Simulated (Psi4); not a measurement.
# BClF2 (SMILES FB(F)Cl) at PBE0/def2-SVP (sweep point 4)

Aim: the vertical singlet–triplet gap of BClF2 at PBE0/def2-SVP (sweep point 4), from 2 runs. Input form: a Python script.

Program for the calculation: Psi4 1.11.

**1. Starting point**

BClF2: 4 atoms, total charge 0, spin state singlet. SMILES: `FB(F)Cl`. The shape is that of a PBE0-D4/def2-TZVP optimisation.

Bond lengths: F1–B2 1.310 Å, B2–F3 1.310 Å, B2–Cl4 1.740 Å. Angles: F1–B2–F3 119.0°, F1–B2–Cl4 120.5°, F3–B2–Cl4 120.5°.

**2. The energy at PBE0/def2-SVP (sweep point 4)**

bclf2.py

```python
import psi4

psi4.set_memory('1600 MB')
psi4.set_num_threads(1)
psi4.core.set_output_file('bclf2.out', False)

mol = psi4.geometry("""
F     -0.32824543    -2.37028348    -1.03235738
B     -0.12680062    -0.07804569    -0.11716302
F     -1.91164695     1.56866166    -0.60036599
Cl     2.47157280     0.76590600     1.71152495
units bohr
symmetry c1
""")

psi4.set_options({
    'basis': 'def2-SVP',
    'puream': True,
    'scf_type': 'pk',
    'dft_radial_points': 99,
    'dft_spherical_points': 590,
})

e = psi4.energy('PBE0')
print(f'total energy {e:.8f} hartree = {e * 27.211386:.5f} eV')
```

Run with:

```bash
$ python bclf2.py
```

bclf2.out:

```text
=> Loading Basis Set <=

    Name: DEF2-SVP
    Role: ORBITAL
    Keyword: BASIS

         ---------------------------------------------------------
                                   SCF
                              RKS Reference
                        1 Threads,   1525 MiB Core
         ---------------------------------------------------------

  ==> Geometry <==

    Molecular point group: c1
    Full point group: C1

    Geometry (in Bohr), charge = 0, multiplicity = 1:

       Center              X                  Y                   Z               Mass
    ------------   -----------------  -----------------  -----------------  -----------------
         F           -0.834083095240    -2.497632039290    -1.360324694366    18.998403162730
         B           -0.632638285240    -0.205394249290    -0.445130334366    11.009305360000
         F           -2.417484615240     1.441313100710    -0.928333304366    18.998403162730
         CL           1.965735134760     0.638557440710     1.383557635634    34.968852682000

  Running in c1 symmetry.

  Rotational constants: A =      0.34803  B =      0.15670  C =      0.10805 [cm^-1]
  Rotational constants: A =  10433.74375  B =   4697.87926  C =   3239.33978 [MHz]
  Nuclear repulsion =  142.136300707000061

[... 75 lines left out ...]
    Weights Tolerance      =       1.00E-15
[... 47 lines left out ...]
                        Total Energy        Delta E     RMS |[F,P]|
[... 1 line left out ...]
   @RKS iter SAD:  -683.85438805190711   -6.83854e+02   0.00000e+00
   @RKS iter   1:  -684.14945908735103   -2.95071e-01   7.12108e-03 DIIS/ADIIS
   @RKS iter   2:  -684.11624398675076    3.32151e-02   9.12416e-03 DIIS/ADIIS
   @RKS iter   3:  -684.20791530348788   -9.16713e-02   7.21935e-04 DIIS/ADIIS
   @RKS iter   4:  -684.20873754786476   -8.22244e-04   5.41248e-05 DIIS
   @RKS iter   5:  -684.20874211508249   -4.56722e-06   1.39737e-05 DIIS
   @RKS iter   6:  -684.20874245146365   -3.36381e-07   4.63894e-06 DIIS
   @RKS iter   7:  -684.20874249503845   -4.35748e-08   8.50253e-07 DIIS
  Energy and wave function converged.
[... 27 lines left out ...]

    Final Occupation by Irrep:
              A
    DOCC [    20 ]
    NA   [    20 ]
    NB   [    20 ]

  @RKS Final Energy:  -684.20874249503845

   => Energetics <=

    Nuclear Repulsion Energy =            142.1363007070000606
    One-Electron Energy =               -1229.3215331522519591
    Two-Electron Energy =                 443.0108399063454385
    DFT Exchange-Correlation Energy =     -40.0343499561320542
    Empirical Dispersion Energy =           0.0000000000000000
    VV10 Nonlocal Energy =                  0.0000000000000000
    Total Energy =                       -684.2087424950384502

Computation Completed

Properties will be evaluated at   0.000000,   0.000000,   0.000000 [a0]

Properties computed using the SCF density matrix

 Multipole Moments:

 ------------------------------------------------------------------------------------
     Multipole            Electronic (a.u.)      Nuclear  (a.u.)        Total (a.u.)
 ------------------------------------------------------------------------------------

 L = 1.  Multiply by 2.5417464519 to convert [e a0] to [Debye]
 Dipole X            :         -0.9246164            0.9901965            0.0655801
 Dipole Y            :         -0.3000199            0.3216348            0.0216149
 Dipole Z            :         -0.6505495            0.6969061            0.0463567
 Magnitude           :                                                    0.0831679

 ------------------------------------------------------------------------------------

	total time  =          3 seconds =       0.05 minutes
```

The script printed:

```text
total energy -684.20874250 hartree = -18618.26820 eV
```

Run time: 5.4 s. Hardware: 1 thread of Intel Xeon Platinum 8488C (Sapphire Rapids), shared host; peak memory 0.55 GiB.

**3. The triplet at the same level**

calc.py

```python
import psi4

psi4.set_memory('1600 MB')
psi4.set_num_threads(1)
psi4.set_output_file('output.dat', False)

mol = psi4.geometry("""
0 3
F     -0.32824543    -2.37028348    -1.03235738
B     -0.12680062    -0.07804569    -0.11716302
F     -1.91164695     1.56866166    -0.60036599
Cl     2.47157280     0.76590600     1.71152495
units bohr
symmetry c1
""")

options = {'reference': 'uks', 'puream': True, 'scf_type': 'pk', 'dft_radial_points': 99, 'dft_spherical_points': 590, 'maxiter': 150}
psi4.set_options(options)

energy_value, wavefunction = psi4.energy('pbe0/def2-SVP', return_wfn=True)
print(f'pbe0/def2-SVP energy: {energy_value:.10f} Eh')
```

Run with:

```bash
$ python calc.py
```

output.dat, cut to the lines that bear on the results:

```text
[...]
  Running in c1 symmetry.
[...]
  Nuclear repulsion =  142.136300707000061
[...]
   @UKS iter   2:  -683.32677110313602    4.44042e-01   1.88727e-02 ADIIS/DIIS
[...]
   @UKS iter  12:  -683.90743094228696   -2.16198e-09   1.50686e-07 DIIS
[...]
   @S^2 Observed:                2.005453680E+00
[...]
  @UKS Final Energy:  -683.90743094228696
   => Energetics <=
    Nuclear Repulsion Energy =            142.1363007070000606
    One-Electron Energy =               -1228.5516345210585314
    Two-Electron Energy =                 442.5264796379799463
    DFT Exchange-Correlation Energy =     -40.0185767662085041
    Empirical Dispersion Energy =           0.0000000000000000
    VV10 Nonlocal Energy =                  0.0000000000000000
    Total Energy =                       -683.9074309422869646
[...]
 Multipole Moments:
 ------------------------------------------------------------------------------------
     Multipole            Electronic (a.u.)      Nuclear  (a.u.)        Total (a.u.)
 ------------------------------------------------------------------------------------
 L = 1.  Multiply by 2.5417464519 to convert [e a0] to [Debye]
 Dipole X            :          0.0916258            0.9901965            1.0818223
 Dipole Y            :          0.0299029            0.3216348            0.3515377
 Dipole Z            :          0.0641697            0.6969061            0.7610758
 Magnitude           :                                                    1.3686324
[...]
```

On the terminal:

```text
pbe0/def2-SVP energy: -683.9074309423 Eh
```

Wall time 9.3 s (1 thread of Intel Xeon Platinum 8488C (Sapphire Rapids), shared host); peak memory 0.54 GiB.

**4. What came out**

At PBE0/def2-SVP (sweep point 4):

```
                                        quantity          value
                           singlet: total energy  -684.20874 Eh
                          singlet: dipole moment         0.21 D
                            singlet: HOMO energy       -9.73 eV
                            singlet: LUMO energy        0.08 eV
                          singlet: HOMO–LUMO gap        9.81 eV
                           triplet: total energy  -683.90743 Eh
                          triplet: dipole moment         3.48 D
     triplet: HOMO energy (highest over α and β)       -1.94 eV
                                   triplet: ⟨S²⟩          2.005
vertical energy of the triplet above the singlet       8.199 eV
```

**Reading.** At this shape the triplet lies 8.20 eV (189 kcal/mol) above the singlet.
